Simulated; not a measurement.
# Be2Ge: how the settings move a single-point run, part 2 of 2

Aim: see which settings change the result for Be2Ge, by how much, and at what cost. The cell is built on a prototype (antifluorite) and needn't be the phase found in nature.

Reference level DFT, PBEsol, plane waves, PAW. Earlier steps stand in the parts before.

**6. Changed: occupations.method gaussian, occupations.width 0.05**

File input.yaml:

```yaml
crystal:
  lattice:
    - [0.0, 2.6783040144, 2.6783040144]
    - [2.6783040144, 0.0, 2.6783040144]
    - [2.6783040144, 2.6783040144, 0.0]
  atoms:
    - { symbol: Ge, position: [0.0, 0.0, 0.0] }
    - { symbol: Be, position: [0.25, 0.25, 0.25] }
    - { symbol: Be, position: [0.75, 0.75, 0.75] }
kpoints:
  mp_grid: { grid: [6, 6, 6] }
hamiltonian:
  xc: pbesol
scf:
  occupations: { method: gaussian, width: 0.05 }
  n_extra_bands: 4
output:
  forces: true
  stress: true
  eigenvalues: true
```

The run is started by

```console
dft run input.yaml --threads 4 --pin off --max-ram 3686MiB --backend cpu --events-out ev --progress --plain --runs-dir out
```

Log:

```text
Warning: RAYON_NUM_THREADS=4 ignored (pool sized by the plan → 4); use --threads N
scf.n_extra_bands = 4 over 9 filled bands (N_el = 18.0): the run solves 13 bands
Engine: dft, x86_64-unknown-linux-gnu
Pseudopotentials: kind: paw
Pseudopotential: Ge, paw, valence charge 14, recommended cutoff 420 eV (normal), Ge.paw
Pseudopotential: Be, paw, valence charge 2, recommended cutoff 420 eV (normal), Be.paw
Functional definition: PBEsol
  exchange = pbesol_x
  correlation = pbesol_c
Crystal: 3 atoms, lattice volume = 38.425 Å³
Basis set: ecut = 420 eV, 749 PW (Γ), exchange–correlation on 54×54×54 points (8 copies of the dense FFT grid, shifted against one another)
Bands: 13, of which v1, the nominal top of the filled ones, is band 9 counted from 1 (8 counted from 0)
Symmetry: 48 space group operations
Space group: Fm-3m (ITA 225), of the structure as read, at distance tolerance 3.4e-5 Å
k-points: 16 of 216
Non-local potential: Ge, projectors of the file, l = 0: 2, l = 1: 2, l = 2: 3, l = 3: 1
Non-local potential: Be, projectors of the file, l = 0: 2, l = 1: 2, l = 2: 1
PAW form: soft (Blöchl's): semilocal exchange-correlation on the pseudo side does not see the compensation charge
PAW frozen core: Ge, regenerated for the run's functional, and the local potential with it (the file was generated under x = pbe(κ = 0.804, μ = 0.2195149727645171), c = pbe(β = 0.06672455060314922))
PAW frozen core: Be, regenerated for the run's functional, and the local potential with it (the file was generated under x = pbe(κ = 0.804, μ = 0.2195149727645171), c = pbe(β = 0.06672455060314922))
PAW one-centre angular grid: Ge, 590 points (default); XC on 64 Gauss nodes
PAW one-centre angular grid: Be, 110 points (default); XC on 64 Gauss nodes
Initial density: superposition of atomic densities (neutral atoms: chi_scale 0, normalization atom), corrected by the library's trained network
Initial wavefunctions: pseudopotential atomic-orbital guess
Functional: x = pbesol(κ = 0.804, μ = 0.12345679012345678), c = pbesol(β = 0.046)
SCF iter   1: F=—  HF=-4433.521253 eV  |F-HF|=—  |Δ(HF+E_count)|=         —  Δρ=2.51e-3  dr2=3.31e-3  ethr=1.77e-3  ⟨swp⟩=5.8  Hψ=1175  notcnv=0
preconditioner: auto → Kerker (q_TF=auto, 2.404 Å⁻¹)  [metal: Δε(μ)=0.006 eV  Ē_g=19.849 eV  σ=0.050 eV  W_gap=0.07  n_scr=14 (ndim 8)  ℏωp=25.4 eV  f_vac=0.002  D(μ)=0.62/eV (n_scr^D=0)]
SCF iter   2: F=—  HF=-4433.520666 eV  |F-HF|=—  |Δ(HF+E_count)|=   5.87e-4  Δρ=1.87e-3  dr2=1.88e-3  ethr=1.84e-5  ⟨swp⟩=1.1  Hψ=337  notcnv=0
SCF iter   3: F=—  HF=-4433.520887 eV  |F-HF|=—  |Δ(HF+E_count)|=   2.21e-4  Δρ=9.54e-4  dr2=2.49e-4  ethr=1.05e-5  ⟨swp⟩=2.8  Hψ=349  notcnv=0
SCF iter   4: F=—  HF=-4433.520774 eV  |F-HF|=—  |Δ(HF+E_count)|=   1.13e-4  Δρ=2.72e-4  dr2=4.91e-5  ethr=1.38e-6  ⟨swp⟩=2.1  Hψ=319  notcnv=0
SCF iter   5: F=—  HF=-4433.520791 eV  |F-HF|=—  |Δ(HF+E_count)|=   1.72e-5  Δρ=2.95e-4  dr2=1.36e-5  ethr=2.73e-7  ⟨swp⟩=2.0  Hψ=350  notcnv=0
SCF iter   6: F=—  HF=-4433.520786 eV  |F-HF|=—  |Δ(HF+E_count)|=   5.67e-6  Δρ=5.17e-5  dr2=4.99e-7  ethr=7.57e-8  ⟨swp⟩=2.0  Hψ=304  notcnv=0
SCF iter   7: F=-4433.520786 eV  HF=-4433.520786 eV  |F-HF|=2.27e-9  |Δ(HF+E_count)|=   2.27e-7  Δρ=3.70e-6  dr2=2.48e-9  ethr=5.56e-10  ⟨swp⟩=5.1  Hψ=949  notcnv=0
SCF 1 converged in 7 iterations: F = -4433.520786 eV  dr2 = 2.48e-9
SCF converged after 7 iterations
Free energy (F): -4433.520786 eV
Harris-Foulkes:  -4433.520786 eV  (|F-HF|=2.27e-9)
Internal energy: -4433.520002 eV  (E = F + TS)
E sigma→0 (E₀):  -4433.520394 eV
Entropy (-TS):   -0.000784 eV (-0.261 meV/atom)
Fermi energy:    9.030461 eV
--- Per-component energies (eV) ---
  E_band       = -131.092082
  E_kinetic    = 151.474413
  E_local      = -2547.695309  (includes V_loc(G=0)·N_el)
  E_nonlocal   = 429.991184
  E_hartree    = 1129.847078
  E_xc         = -113.814993
  E_vxc        = -105.964407  (∫ρ·V_xc dr)
  E_paw        = -2094.665407  (= ΣΔE_a)
  E_vpaw       = -318.590079  (= ΣTr[D̂ρ^β])
  E_aug_tail   = 0.000324  (compensation charges beyond the density's cutoff)
  E_ewald      = -1389.594291
  E_core_change = 0.936999  (= ΣΔE_core)
  E_smearing   = -0.000784  (= −TS)
  E_closure    = 0.000000  (closes the sum)
  Σ components = -4433.520786   (vs F -4433.520786, Δ=0.00e0)
--- Forces (eV/Å), atoms counted from 1 ---
  atom   1  Ge    -0.00000000     0.00000000     0.00000000
  atom   2  Be     0.00000000     0.00000000     0.00000000
  atom   3  Be     0.00000000     0.00000000    -0.00000000
  max |Σ_I F_I| component: 4.16e-17 eV/Å
--- Stress (GPa, compression-positive) ---
       -1.494097      -0.000000       0.000000
       -0.000000      -1.494097       0.000000
        0.000000       0.000000      -1.494097
  P = ⅓ Tr σ = -1.4941 GPa (-14.941 kbar)
--- Band table (eV; the first three rows and the last of 16) ---
  k-point 0: bands = ["-15.7376", "-15.7376", "-15.7376", "-15.6898", "-15.6898", "-3.7548", "9.5834", "9.5834", "9.5834", "9.7456", "9.7456", "9.7456", "13.4237"]
  k-point 1: bands = ["-15.7360", "-15.7351", "-15.7351", "-15.6897", "-15.6897", "-3.4081", "6.2144", "8.3712", "8.3712", "10.9684", "10.9684", "11.1398", "14.5759"]
  k-point 2: bands = ["-15.7328", "-15.7306", "-15.7306", "-15.6890", "-15.6890", "-2.4356", "3.0641", "7.6121", "7.6121", "10.8691", "10.8691", "11.1989", "14.6811"]
  k-point 15: bands = ["-15.7349", "-15.7232", "-15.7173", "-15.6954", "-15.6852", "-0.6003", "2.7360", "3.8948", "4.0252", "10.8256", "11.3526", "14.3277", "15.9515"]
```

Wall time 1.2 s (4 threads of an x86-64 CPU, shared host); peak memory 0.32 GiB.

Changing the smearing hardly moves the energy: 0.0 meV/atom.

**7. Variant: occupations.width 0.001**

File input.yaml:

```yaml
crystal:
  lattice:
    - [0.0, 2.6783040144, 2.6783040144]
    - [2.6783040144, 0.0, 2.6783040144]
    - [2.6783040144, 2.6783040144, 0.0]
  atoms:
    - { symbol: Ge, position: [0.0, 0.0, 0.0] }
    - { symbol: Be, position: [0.25, 0.25, 0.25] }
    - { symbol: Be, position: [0.75, 0.75, 0.75] }
kpoints:
  mp_grid: { grid: [6, 6, 6] }
hamiltonian:
  xc: pbesol
scf:
  occupations: { method: fermi_dirac, width: 0.001 }
  n_extra_bands: 4
output:
  forces: true
  stress: true
  eigenvalues: true
```

The run is started by

```console
dft run input.yaml --threads 4 --pin off --max-ram 3686MiB --backend cpu --events-out ev --progress --plain --runs-dir out
```

Log:

```text
Warning: RAYON_NUM_THREADS=4 ignored (pool sized by the plan → 4); use --threads N
scf.n_extra_bands = 4 over 9 filled bands (N_el = 18.0): the run solves 13 bands
[... 7 set-up lines as earlier in the session ...]
Crystal: 3 atoms, lattice volume = 38.425 Å³
Basis set: ecut = 420 eV, 749 PW (Γ), exchange–correlation on 54×54×54 points (8 copies of the dense FFT grid, shifted against one another)
Bands: 13, of which v1, the nominal top of the filled ones, is band 9 counted from 1 (8 counted from 0)
[... 2 set-up lines as earlier in the session ...]
k-points: 16 of 216
[... 10 set-up lines as earlier in the session ...]
SCF iter   1: F=—  HF=-4433.520553 eV  |F-HF|=—  |Δ(HF+E_count)|=         —  Δρ=2.84e-3  dr2=4.28e-3  ethr=1.77e-3  ⟨swp⟩=6.3  Hψ=1189  notcnv=0
preconditioner: auto → none  [insulator: Δε(μ)=0.006 eV  Ē_g=19.849 eV  σ=0.001 eV  W_gap=0.91  n_scr=14 (ndim 8)  ℏωp=25.4 eV  f_vac=0.002  D(μ)=2.50/eV (n_scr^D=26)  ε∞_Penn≈2.6]
SCF iter   2: F=—  HF=-4433.519985 eV  |F-HF|=—  |Δ(HF+E_count)|=   5.68e-4  Δρ=1.36e-3  dr2=7.87e-4  ethr=2.38e-5  ⟨swp⟩=2.0  Hψ=403  notcnv=0  defer=1
SCF iter   3: F=—  HF=-4433.520094 eV  |F-HF|=—  |Δ(HF+E_count)|=   1.09e-4  Δρ=4.59e-4  dr2=5.31e-5  ethr=4.37e-6  ⟨swp⟩=2.0  Hψ=414  notcnv=0  defer=1
SCF iter   4: F=—  HF=-4433.520047 eV  |F-HF|=—  |Δ(HF+E_count)|=   4.71e-5  Δρ=1.77e-4  dr2=7.63e-6  ethr=2.95e-7  ⟨swp⟩=2.0  Hψ=413  notcnv=0  defer=1
SCF iter   5: F=—  HF=-4433.520044 eV  |F-HF|=—  |Δ(HF+E_count)|=   2.90e-6  Δρ=1.30e-4  dr2=6.95e-6  ethr=4.24e-8  ⟨swp⟩=2.0  Hψ=414  notcnv=0  defer=1
SCF iter   6: F=—  HF=-4433.520043 eV  |F-HF|=—  |Δ(HF+E_count)|=   4.99e-7  Δρ=3.82e-5  dr2=6.08e-7  ethr=3.86e-8  ⟨swp⟩=1.9  Hψ=223  notcnv=0  defer=1
SCF iter   7: F=-4433.520043 eV  HF=-4433.520043 eV  |F-HF|=2.39e-9  |Δ(HF+E_count)|=   3.57e-8  Δρ=5.90e-6  dr2=1.41e-8  ethr=5.56e-10  ⟨swp⟩=2.3  Hψ=698  notcnv=0
SCF 1 converged in 7 iterations: F = -4433.520043 eV  dr2 = 1.41e-8
SCF converged after 7 iterations
Free energy (F): -4433.520043 eV
Harris-Foulkes:  -4433.520043 eV  (|F-HF|=2.39e-9)
Internal energy: -4433.520006 eV  (E = F + TS)
E sigma→0 (E₀):  -4433.520025 eV
Entropy (-TS):   -0.000037 eV (-0.012 meV/atom)
Fermi energy:    9.029798 eV
--- Per-component energies (eV) ---
  E_band       = -131.089271
  E_kinetic    = 151.476216
  E_local      = -2547.674189  (includes V_loc(G=0)·N_el)
  E_nonlocal   = 429.966726
  E_hartree    = 1129.835478
  E_xc         = -113.815597
  E_vxc        = -105.964730  (∫ρ·V_xc dr)
  E_paw        = -2094.651671  (= ΣΔE_a)
  E_vpaw       = -318.567534  (= ΣTr[D̂ρ^β])
  E_aug_tail   = 0.000324  (compensation charges beyond the density's cutoff)
  E_ewald      = -1389.594291
  E_core_change = 0.936999  (= ΣΔE_core)
  E_smearing   = -0.000037  (= −TS)
  E_closure    = 0.000000  (closes the sum)
  Σ components = -4433.520043   (vs F -4433.520043, Δ=0.00e0)
--- Forces (eV/Å), atoms counted from 1 ---
  atom   1  Ge    -0.00000000     0.00000000     0.00000000
  atom   2  Be     0.00000000    -0.00000000    -0.00000000
  atom   3  Be    -0.00000000    -0.00000000    -0.00000000
  max |Σ_I F_I| component: 2.78e-17 eV/Å
--- Stress (GPa, compression-positive) ---
       -1.529033       0.000000      -0.000000
       -0.000000      -1.529033       0.000000
       -0.000000      -0.000000      -1.529033
  P = ⅓ Tr σ = -1.5290 GPa (-15.290 kbar)
--- Band table (eV; the first three rows and the last of 16) ---
  k-point 0: bands = ["-15.7370", "-15.7370", "-15.7370", "-15.6890", "-15.6890", "-3.7553", "9.5830", "9.5830", "9.5830", "9.7446", "9.7446", "9.7446", "13.4233"]
  k-point 1: bands = ["-15.7354", "-15.7344", "-15.7344", "-15.6890", "-15.6890", "-3.4085", "6.2139", "8.3706", "8.3706", "10.9675", "10.9675", "11.1390", "14.5751"]
  k-point 2: bands = ["-15.7321", "-15.7299", "-15.7299", "-15.6882", "-15.6882", "-2.4360", "3.0636", "7.6115", "7.6115", "10.8683", "10.8683", "11.1982", "14.6801"]
  k-point 15: bands = ["-15.7342", "-15.7226", "-15.7167", "-15.6947", "-15.6845", "-0.6006", "2.7354", "3.8942", "4.0246", "10.8246", "11.3522", "14.3266", "15.9511"]
```

Wall time 1.2 s (4 threads of an x86-64 CPU, shared host); peak memory 0.32 GiB.

Changing the smearing leaves the energy as it was (+0.1 meV/atom).

**8. Variant: ecutwfc 600**

File input.yaml:

```yaml
crystal:
  lattice:
    - [0.0, 2.6783040144, 2.6783040144]
    - [2.6783040144, 0.0, 2.6783040144]
    - [2.6783040144, 2.6783040144, 0.0]
  atoms:
    - { symbol: Ge, position: [0.0, 0.0, 0.0] }
    - { symbol: Be, position: [0.25, 0.25, 0.25] }
    - { symbol: Be, position: [0.75, 0.75, 0.75] }
kpoints:
  mp_grid: { grid: [6, 6, 6] }
hamiltonian:
  xc: pbesol
scf:
  occupations: { method: fermi_dirac, width: 0.02 }
  n_extra_bands: 4
output:
  forces: true
  stress: true
  eigenvalues: true
basis:
  ecutwfc: 600
```

The run is started by

```console
dft run input.yaml --threads 4 --pin off --max-ram 3686MiB --backend cpu --events-out ev --progress --plain --runs-dir out
```

Log:

```text
Warning: RAYON_NUM_THREADS=4 ignored (pool sized by the plan → 4); use --threads N
scf.n_extra_bands = 4 over 9 filled bands (N_el = 18.0): the run solves 13 bands
[... 7 set-up lines as earlier in the session ...]
Crystal: 3 atoms, lattice volume = 38.425 Å³
Basis set: ecut = 600 eV, 1243 PW (Γ), exchange–correlation on 64×64×64 points (8 copies of the dense FFT grid, shifted against one another)
Bands: 13, of which v1, the nominal top of the filled ones, is band 9 counted from 1 (8 counted from 0)
[... 2 set-up lines as earlier in the session ...]
k-points: 16 of 216
[... 10 set-up lines as earlier in the session ...]
SCF iter   1: F=—  HF=-4433.522488 eV  |F-HF|=—  |Δ(HF+E_count)|=         —  Δρ=2.50e-3  dr2=3.30e-3  ethr=1.77e-3  ⟨swp⟩=6.3  Hψ=1197  notcnv=0
preconditioner: auto → Kerker (q_TF=auto, 2.404 Å⁻¹)  [metal: Δε(μ)=0.006 eV  Ē_g=19.849 eV  σ=0.020 eV  W_gap=0.07  n_scr=14 (ndim 8)  ℏωp=25.4 eV  f_vac=0.002  D(μ)=0.69/eV (n_scr^D=0)]
SCF iter   2: F=—  HF=-4433.521828 eV  |F-HF|=—  |Δ(HF+E_count)|=   6.60e-4  Δρ=1.82e-3  dr2=1.85e-3  ethr=1.83e-5  ⟨swp⟩=2.1  Hψ=383  notcnv=0
SCF iter   3: F=—  HF=-4433.521993 eV  |F-HF|=—  |Δ(HF+E_count)|=   1.65e-4  Δρ=7.88e-4  dr2=1.81e-4  ethr=1.03e-5  ⟨swp⟩=2.6  Hψ=400  notcnv=0
SCF iter   4: F=—  HF=-4433.522002 eV  |F-HF|=—  |Δ(HF+E_count)|=   9.46e-6  Δρ=3.49e-4  dr2=6.54e-5  ethr=1.00e-6  ⟨swp⟩=2.2  Hψ=349  notcnv=0
SCF iter   5: F=—  HF=-4433.521963 eV  |F-HF|=—  |Δ(HF+E_count)|=   3.95e-5  Δρ=2.42e-4  dr2=8.76e-6  ethr=3.64e-7  ⟨swp⟩=2.0  Hψ=351  notcnv=0
SCF iter   6: F=—  HF=-4433.521968 eV  |F-HF|=—  |Δ(HF+E_count)|=   5.15e-6  Δρ=2.11e-5  dr2=1.05e-7  ethr=4.87e-8  ⟨swp⟩=2.0  Hψ=327  notcnv=0
SCF iter   7: F=-4433.521968 eV  HF=-4433.521968 eV  |F-HF|=8.99e-9  |Δ(HF+E_count)|=   1.60e-7  Δρ=6.43e-6  dr2=8.21e-9  ethr=5.56e-10  ⟨swp⟩=4.9  Hψ=853  notcnv=0
SCF 1 converged in 7 iterations: F = -4433.521968 eV  dr2 = 8.21e-9
SCF converged after 7 iterations
Free energy (F): -4433.521968 eV
Harris-Foulkes:  -4433.521968 eV  (|F-HF|=8.99e-9)
Internal energy: -4433.521192 eV  (E = F + TS)
E sigma→0 (E₀):  -4433.521580 eV
Entropy (-TS):   -0.000776 eV (-0.259 meV/atom)
Fermi energy:    9.029962 eV
--- Per-component energies (eV) ---
  E_band       = -131.140928
  E_kinetic    = 151.445744
  E_local      = -2547.796966  (includes V_loc(G=0)·N_el)
  E_nonlocal   = 430.164540
  E_hartree    = 1129.934579
  E_xc         = -113.806454
  E_vxc        = -105.953350  (∫ρ·V_xc dr)
  E_paw        = -2094.805411  (= ΣΔE_a)
  E_vpaw       = -318.875490  (= ΣTr[D̂ρ^β])
  E_aug_tail   = 0.000066  (compensation charges beyond the density's cutoff)
  E_ewald      = -1389.594291
  E_core_change = 0.936999  (= ΣΔE_core)
  E_smearing   = -0.000776  (= −TS)
  E_closure    = 0.000000  (closes the sum)
  Σ components = -4433.521968   (vs F -4433.521968, Δ=0.00e0)
--- Forces (eV/Å), atoms counted from 1 ---
  atom   1  Ge    -0.00000000     0.00000000     0.00000000
  atom   2  Be     0.00000000    -0.00000000    -0.00000000
  atom   3  Be     0.00000000    -0.00000000    -0.00000000
  max |Σ_I F_I| component: 5.55e-17 eV/Å
--- Stress (GPa, compression-positive) ---
       -1.491648       0.000000       0.000000
        0.000000      -1.491648      -0.000000
        0.000000       0.000000      -1.491648
  P = ⅓ Tr σ = -1.4916 GPa (-14.916 kbar)
--- Band table (eV; the first three rows and the last of 16) ---
  k-point 0: bands = ["-15.7424", "-15.7424", "-15.7424", "-15.6946", "-15.6946", "-3.7549", "9.5833", "9.5833", "9.5833", "9.7452", "9.7452", "9.7452", "13.4236"]
  k-point 1: bands = ["-15.7408", "-15.7398", "-15.7398", "-15.6945", "-15.6945", "-3.4081", "6.2143", "8.3710", "8.3710", "10.9680", "10.9680", "11.1395", "14.5757"]
  k-point 2: bands = ["-15.7376", "-15.7353", "-15.7353", "-15.6938", "-15.6938", "-2.4356", "3.0640", "7.6119", "7.6119", "10.8687", "10.8687", "11.1986", "14.6808"]
  k-point 15: bands = ["-15.7397", "-15.7280", "-15.7221", "-15.7002", "-15.6900", "-0.6003", "2.7359", "3.8946", "4.0250", "10.8251", "11.3523", "14.3270", "15.9511"]
```

Run time: 1.2 s. Hardware: 4 threads of an x86-64 CPU, shared host; peak memory 0.35 GiB.

Changing the cutoff hardly moves the energy: -0.4 meV/atom.

**9. Comparison**

What follows sums up all 2 parts.

| run | ending | energy change | pressure (GPa) | gap (eV) | force (eV/Å) | cycles | time |
| --- | --- | --- | --- | --- | --- | --- | --- |
| reference | converged | 0 | -1.5 | 0.00 | 0.00 | 7 | 1.2 s |
| 1: occupations.method methfessel_paxton, occupations.width 0.05 | converged | 0.0 meV/atom (σ→0) | -1.5 | 0.00 | 0.00 | 7 | 1.2 s |
| 2: occupations.method cold, occupations.width 0.001 | converged | +0.1 meV/atom (σ→0) | -1.6 | 0.00 | 0.00 | 8 | 1.1 s |
| 3: ecutwfc 300 | converged | +46.7 meV/atom | -1.4 | 0.00 | 0.00 | 6 | 1.2 s |
| 4: occupations.method gaussian, occupations.width 0.05 | converged | 0.0 meV/atom (σ→0) | -1.5 | 0.00 | 0.00 | 7 | 1.2 s |
| 5: occupations.width 0.001 | converged | +0.1 meV/atom (σ→0) | -1.5 | 0.00 | 0.00 | 7 | 1.2 s |
| 6: ecutwfc 600 | converged | -0.4 meV/atom | -1.5 | 0.00 | 0.00 | 7 | 1.2 s |

Residual by cycle in the longest SCF loop of each run; runs are numbered as in the table. The quantity is the density residual dr2, in eV.

| cycle | reference | run 1 | run 2 | run 3 | run 4 | run 5 | run 6 |
| --- | --- | --- | --- | --- | --- | --- | --- |
| 1 | 0.00332 | 0.00335 | 0.0044 | 0.00365 | 0.00331 | 0.00428 | 0.0033 |
| 2 | 0.00188 | 0.00189 | 0.001 | 0.00231 | 0.00188 | 7.9e-4 | 0.00185 |
| 3 | 2.5e-4 | 2.5e-4 | 3.0e-4 | 8.9e-4 | 2.5e-4 | 5.3e-5 | 1.8e-4 |
| 4 | 4.9e-5 | 4.8e-5 | 5.2e-6 | 6.8e-5 | 4.9e-5 | 7.6e-6 | 6.5e-5 |
| 5 | 1.4e-5 | 1.3e-5 | 8.8e-5 | 2.3e-6 | 1.4e-5 | 7.0e-6 | 8.8e-6 |
| 6 | 5.0e-7 | 4.8e-7 | 1.3e-5 | 1.2e-8 | 5.0e-7 | 6.1e-7 | 1.1e-7 |
| 7 | 2.6e-9 | 2.7e-9 | 1.7e-6 | - | 2.5e-9 | 1.4e-8 | 8.2e-9 |
| 8 | - | - | 1.4e-9 | - | - | - | - |

Run 3 ran under the cutoff that the potentials recommend, as the log warns, so basis error is mixed into its values.
